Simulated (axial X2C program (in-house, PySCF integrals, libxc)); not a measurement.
# TcP⁻: bond curves with and without spin–orbit coupling, part 2 of 2

Computed with an in-house X2C program for linear molecules on PySCF integrals; all-electron X2C, Tc dyall-acv3z, P dyall-av3z. The steps go on from the part before.

## 9. PBE0, 2c

State followed: Ω = 5/2 (excess of +ω over −ω: ω = 5/2). The scan is laid around 2.132 Å, a first estimate of the minimum, and this SCF restarts from the orbitals of the search.

Output at 2.132 Å:

```text
two-component X2C + atomic mean field  PBE0
basis functions 221  fitting functions 1056  grid points 5077
iter        total energy     max residual
   1      -4625.380600033     9.58e-06
   2      -4625.380600018     3.41e-05
   3      -4625.380600049     4.76e-06
   4      -4625.380600054     3.78e-06
   5      -4625.380600058     1.82e-06
   6      -4625.380600059     1.14e-06
converged
one-electron -6708.08363564  Coulomb 2077.43933866  exact exchange -37.54283526  xc functional -115.17544035  nuclear repulsion 160.09348079  atomic mean-field constant -2.11150825
```

Along the bond, energies from the lowest point:

| R (Å) | E (eV) | μ (D) | HOMO (eV) | LUMO (eV) | iterations |
| --- | --- | --- | --- | --- | --- |
| 2.004 | 0.1934 | -3.84 | 0.26 | 1.75 | 22 |
| 2.068 | 0.0417 | -4.27 | 0.22 | 1.75 | 20 |
| 2.132 | 0.0000 | -4.69 | 0.18 | 1.74 | 6 |
| 2.207 | 0.0553 | -5.14 | 0.13 | 1.74 | 18 |
| 2.281 | 0.1909 | -5.56 | 0.10 | 1.73 | 18 |
| 2.377 | 0.4423 | -6.04 | 0.05 | 1.71 | 18 |

Dipoles are positive if P is the positive end and refer to the centre of mass.

Outer spinors at the reference distance:

```json
{"ω": "1/2", "occupied": "yes", "ε (eV)": "-9.59", "atomic character": "63% P s, 16% Tc d, 10% Tc p", "λ mixture": "100% σ"}
{"ω": "-1/2", "occupied": "yes", "ε (eV)": "-9.38", "atomic character": "63% P s, 14% Tc d, 11% Tc p", "λ mixture": "100% σ"}
{"ω": "-1/2", "occupied": "yes", "ε (eV)": "-3.24", "atomic character": "81% Tc d, 16% P p", "λ mixture": "100% π"}
{"ω": "3/2", "occupied": "yes", "ε (eV)": "-3.15", "atomic character": "81% Tc d, 16% P p", "λ mixture": "100% π"}
{"ω": "1/2", "occupied": "yes", "ε (eV)": "-3.00", "atomic character": "66% Tc d, 22% P p, 7% P s", "λ mixture": "100% σ"}
{"ω": "-3/2", "occupied": "yes", "ε (eV)": "-3.00", "atomic character": "98% Tc d", "λ mixture": "100% δ"}
{"ω": "5/2", "occupied": "yes", "ε (eV)": "-2.78", "atomic character": "98% Tc d", "λ mixture": "100% δ"}
{"ω": "-1/2", "occupied": "yes", "ε (eV)": "-1.90", "atomic character": "60% P p, 26% Tc d, 5% P s", "λ mixture": "100% σ"}
{"ω": "1/2", "occupied": "yes", "ε (eV)": "-1.35", "atomic character": "44% Tc s, 35% P p, 10% Tc d", "λ mixture": "90% σ, 10% π"}
{"ω": "1/2", "occupied": "yes", "ε (eV)": "-1.24", "atomic character": "44% Tc d, 42% P p, 5% Tc s", "λ mixture": "89% π, 11% σ"}
{"ω": "-3/2", "occupied": "yes", "ε (eV)": "-1.19", "atomic character": "47% Tc d, 44% P p, 4% Tc p", "λ mixture": "100% π"}
{"ω": "-1/2", "occupied": "yes", "ε (eV)": "0.11", "atomic character": "53% P p, 29% Tc p, 14% Tc d", "λ mixture": "100% π"}
{"ω": "3/2", "occupied": "yes", "ε (eV)": "0.18", "atomic character": "52% P p, 29% Tc p, 14% Tc d", "λ mixture": "100% π"}
{"ω": "1/2", "occupied": "no", "ε (eV)": "1.74", "atomic character": "86% Tc p, 12% Tc s", "λ mixture": "100% σ"}
{"ω": "-1/2", "occupied": "no", "ε (eV)": "1.83", "atomic character": "98% Tc p", "λ mixture": "100% π"}
{"ω": "3/2", "occupied": "no", "ε (eV)": "1.83", "atomic character": "98% Tc p", "λ mixture": "100% π"}
{"ω": "-1/2", "occupied": "no", "ε (eV)": "1.91", "atomic character": "90% Tc p, 9% Tc s", "λ mixture": "100% σ"}
```

PBE0 fields in the half plane through the axis: z from -2.4 to 4.5 Å across, distance from the axis 0.15 to 2.25 Å upwards; Tc lies at z = 0 and P at z = 2.132 Å; the ELF is damped to zero where the density is low.

log10 density (e/bohr³). Ten even steps from '0' (-3.94 ) to '9' (1.69 ):
```
001112222222222221111000
011122222222222222221100
111223333333333333222110
112233333333334443332210
112234444444444444432211
122334556554455554433221
122345667665555655443221
122345679765557975543321
```

ELF. Ten even steps from '0' (0.00 ) to '9' (0.88 ):
```
013566555433334443321000
124667654433455665532100
134666643333567777654200
124555543223678898875310
112344443323688999986420
011223577643787579997531
000114784874760205998631
000014826274727791998631
```

Re = 2.129 Å, ωe = 487 cm⁻¹, ωexe = 1.62 cm⁻¹, Be = 0.1577 cm⁻¹, De = 3.78 eV, μ = -4.67 D.

## 10. HF, 2c

Output at 2.132 Å:

```text
two-component X2C + atomic mean field  HF
basis functions 221  fitting functions 1056  grid points 5077
iter        total energy     max residual
   1      -4622.833665502     3.18e-01
   2      -4622.865876373     1.12e-02
   3      -4622.871799390     1.59e-02
   4      -4622.876785251     5.90e-03
   5      -4622.882231919     4.71e-03
   6      -4622.886174007     3.28e-03
   7      -4622.890078654     2.03e-03
   8      -4622.891379356     1.45e-03
   9      -4622.891909527     8.34e-04
  10      -4622.892106146     6.16e-04
  11      -4622.892191089     5.26e-04
  12      -4622.892274597     3.40e-04
  13      -4622.892328391     2.49e-04
  14      -4622.892345839     1.84e-04
  15      -4622.892350475     5.74e-05
  16      -4622.892351142     2.09e-05
  17      -4622.892351254     1.95e-05
  18      -4622.892351304     1.84e-05
  19      -4622.892351360     1.64e-05
  20      -4622.892351442     1.25e-05
  21      -4622.892351522     5.58e-06
  22      -4622.892351537     2.17e-06
  23      -4622.892351539     1.61e-06
  24      -4622.892351540     1.12e-06
converged
one-electron -6704.26887418  Coulomb 2073.72541154  exact exchange -150.33086144  xc functional 0.00000000  nuclear repulsion 160.09348079  atomic mean-field constant -2.11150825
```

No constants are quoted: the lowest point is the long end of the scan.

## 11. PBE50, 2c

Output at 2.132 Å:

```text
two-component X2C + atomic mean field  PBE50
basis functions 221  fitting functions 1056  grid points 5077
iter        total energy     max residual
   1      -4625.450968306     1.06e-01
   2      -4625.455109033     2.92e-03
   3      -4625.454469126     7.21e-03
   4      -4625.455836169     1.86e-03
   5      -4625.455991194     8.22e-04
   6      -4625.456150568     6.82e-04
   7      -4625.456258085     2.62e-04
   8      -4625.456282659     1.31e-04
   9      -4625.456284943     5.52e-05
  10      -4625.456285424     2.04e-05
  11      -4625.456285509     9.40e-06
  12      -4625.456285543     6.39e-06
  13      -4625.456285559     3.79e-06
  14      -4625.456285563     2.03e-06
  15      -4625.456285563     1.39e-06
converged
one-electron -6708.04690626  Coulomb 2077.44930878  exact exchange -75.12219839  xc functional -77.71846223  nuclear repulsion 160.09348079  atomic mean-field constant -2.11150825
```

Re = 2.127 Å, ωe = 480 cm⁻¹, ωexe = 1.78 cm⁻¹, Be = 0.1579 cm⁻¹, De = 3.21 eV, μ = -5.18 D.

## 12. MP2 and beyond, 2c

Correlated methods: 13 electrons correlated (frozen shells, counted by type: Tc 4 s, 3 p, 1 d; P 2 s, 1 p), 301 virtual spinors in MP2, 90 natural virtuals in coupled cluster.

Output of the correlated part at 2.132 Å:

```text
correlated 13  virtual 301  natural virtual 90  E(MP2) -0.312095048  MP2 remainder -0.018819225
iter   CCSD correlation   residual
   1     -0.292576886   1.90e-01
   2     -0.305107314   1.02e-01
   3     -0.313906893   6.30e-02
   4     -0.317920070   3.59e-02
   5     -0.320132034   1.75e-02
   6     -0.320402611   6.10e-03
   7     -0.320500445   2.55e-03
   8     -0.320525765   1.25e-03
   9     -0.320508520   5.69e-04
  10     -0.320524208   1.95e-04
  11     -0.320520980   8.24e-05
  12     -0.320522767   4.13e-05
  13     -0.320522000   2.42e-05
  14     -0.320521464   1.41e-05
  15     -0.320521286   7.78e-06
  16     -0.320521189   4.18e-06
  17     -0.320521226   2.31e-06
  18     -0.320521255   1.30e-06
  19     -0.320521257   6.24e-07
(T) -0.021638237  T1 0.1013  D1 0.1934  max T2 0.058
```

MP2: No constants are quoted: the reference is strongly spin-contaminated.

CCSD: Re = 2.125 Å, ωe = 488 cm⁻¹, Be = 0.1582 cm⁻¹, De = 3.12 eV. T1 at Re = 0.071 (Lee–Taylor, the printed value over √2).

CCSD(T): Re = 2.121 Å, ωe = 498 cm⁻¹, Be = 0.1588 cm⁻¹, De = 3.35 eV. T1 at Re = 0.071 (Lee–Taylor, the printed value over √2).

## 13. A higher determinant, 2c

State: Ω = 1/2 (excess of +ω over −ω: ω = -1/2, ω = -3/2, ω = 5/2).

Output at the reference distance:

```text
two-component X2C + atomic mean field  PBE0
basis functions 221  fitting functions 1056  grid points 5077
iter        total energy     max residual
   1      -4625.371115197     7.73e-06
   2      -4625.371115195     2.24e-05
   3      -4625.371115208     4.79e-06
   4      -4625.371115211     3.22e-06
   5      -4625.371115215     3.44e-06
   6      -4625.371115219     1.04e-06
   7      -4625.371115219     6.34e-07
converged
one-electron -6707.42036103  Coulomb 2076.71528147  exact exchange -37.52135483  xc functional -115.12665336  nuclear repulsion 160.09348079  atomic mean-field constant -2.11150825
```

| R (Å) | E above the lowest PBE0 point (eV) |
| --- | --- |
| 2.004 | 0.376 |
| 2.068 | 0.270 |
| 2.132 | 0.258 |
| 2.207 | 0.327 |
| 2.281 | 0.455 |
| 2.377 | 0.670 |

Re = 2.109 Å, ωe = 460 cm⁻¹, ωexe = 2.18 cm⁻¹, Be = 0.1607 cm⁻¹, μ = -2.27 D. Te = 0.25 eV.

## 14. The 2c curves together

Energy (eV) of the followed determinant, 2c, from each level's lowest point:

| R (Å) | PBE0 | HF | MP2 (spin-contaminated) | CCSD | CCSD(T) | PBE50 |
| --- | --- | --- | --- | --- | --- | --- |
| 2.004 | 0.193 | 0.750 | 0.032 | 0.184 | 0.178 | 0.184 |
| 2.068 | 0.042 | 0.439 | 0.000 | 0.037 | 0.033 | 0.038 |
| 2.132 | 0.000 | 0.229 | 0.057 | 0.000 | 0.000 | 0.000 |
| 2.207 | 0.055 | 0.080 | 0.200 | 0.060 | 0.068 | 0.055 |
| 2.281 | 0.191 | 0.010 | 0.401 | 0.199 | 0.219 | 0.186 |
| 2.377 | 0.442 | 0.000 | 0.717 | 0.458 | 0.500 | 0.426 |

The whole job took 4.8 min on 1 thread of Arm Neoverse V1, shared host.

## 15. Results

The summary covers parts 1 to 2.

Lowest determinant that the search found at its distance, spin-free: M_S = 5/2, Λ = 0 (beyond closed shells: σα, π+α, π-α, δ+α, δ-α).

Lowest determinant that the search found at its distance, 2c: Ω = 5/2 (excess of +ω over −ω: ω = 5/2).

```json
{"Hamiltonian": "spin-free", "level": "PBE0", "Re (Å)": "2.129", "ωe (cm⁻¹)": "488", "De (eV)": "3.77", "μ (D)": "-4.67"}
{"Hamiltonian": "spin-free", "level": "CCSD", "Re (Å)": "2.126", "ωe (cm⁻¹)": "490", "De (eV)": "3.16", "μ (D)": "n/a"}
{"Hamiltonian": "spin-free", "level": "CCSD(T)", "Re (Å)": "2.122", "ωe (cm⁻¹)": "500", "De (eV)": "3.39", "μ (D)": "n/a"}
{"Hamiltonian": "spin-free", "level": "PBE50", "Re (Å)": "2.128", "ωe (cm⁻¹)": "480", "De (eV)": "3.21", "μ (D)": "-5.18"}
{"Hamiltonian": "2c", "level": "PBE0", "Re (Å)": "2.129", "ωe (cm⁻¹)": "487", "De (eV)": "3.78", "μ (D)": "-4.67"}
{"Hamiltonian": "2c", "level": "CCSD", "Re (Å)": "2.125", "ωe (cm⁻¹)": "488", "De (eV)": "3.12", "μ (D)": "n/a"}
{"Hamiltonian": "2c", "level": "CCSD(T)", "Re (Å)": "2.121", "ωe (cm⁻¹)": "498", "De (eV)": "3.35", "μ (D)": "n/a"}
{"Hamiltonian": "2c", "level": "PBE50", "Re (Å)": "2.127", "ωe (cm⁻¹)": "480", "De (eV)": "3.21", "μ (D)": "-5.18"}
```

Dipoles are positive if P is the positive end and refer to the centre of mass. No constants: spin-free HF (the lowest point is the long end of the scan); spin-free MP2 (the reference is strongly spin-contaminated); 2c HF (the lowest point is the long end of the scan); 2c MP2 (the reference is strongly spin-contaminated).

Time per point (s) on 1 thread of Arm Neoverse V1, shared host (2c runs; CCSD comes with the CCSD(T) run); the times are rough: PBE0 1.3, CCSD(T) 7.5, PBE50 1.4.

What this shows: At CCSD(T), going from spin-free to two-component changes Re by -1 mÅ, ωe by -0.5 %; the spin-free picture holds up (part of it comes from the scalar share of the two-electron terms). De moves by -0.04 eV; both De rest on single-determinant atoms, which can miss part of an open shell's spin–orbit lowering.

De refers to Tc + P-; at CCSD, spin-free, to Tc- + P; at CCSD(T), spin-free, to Tc- + P; at CCSD, two-component, to Tc- + P; at CCSD(T), two-component, to Tc- + P, each in the lowest determinant found, which need not be this curve's own limit. The state is a single determinant with fixed occupations, the lowest that a limited PBE0 search found. Dissociation energies refer to the lowest single-determinant-based atoms at the same level and basis. Density functionals use the spin component along the axis (collinear). Coupled cluster ran in a truncated set of natural virtual spinors; the MP2 energy of the rest was added. With several unpaired electrons one determinant need not be a pure state. The spin-free determinant is spin-contaminated at some levels. T1 at Re is 0.071 (Lee–Taylor), above the customary mark of 0.02.
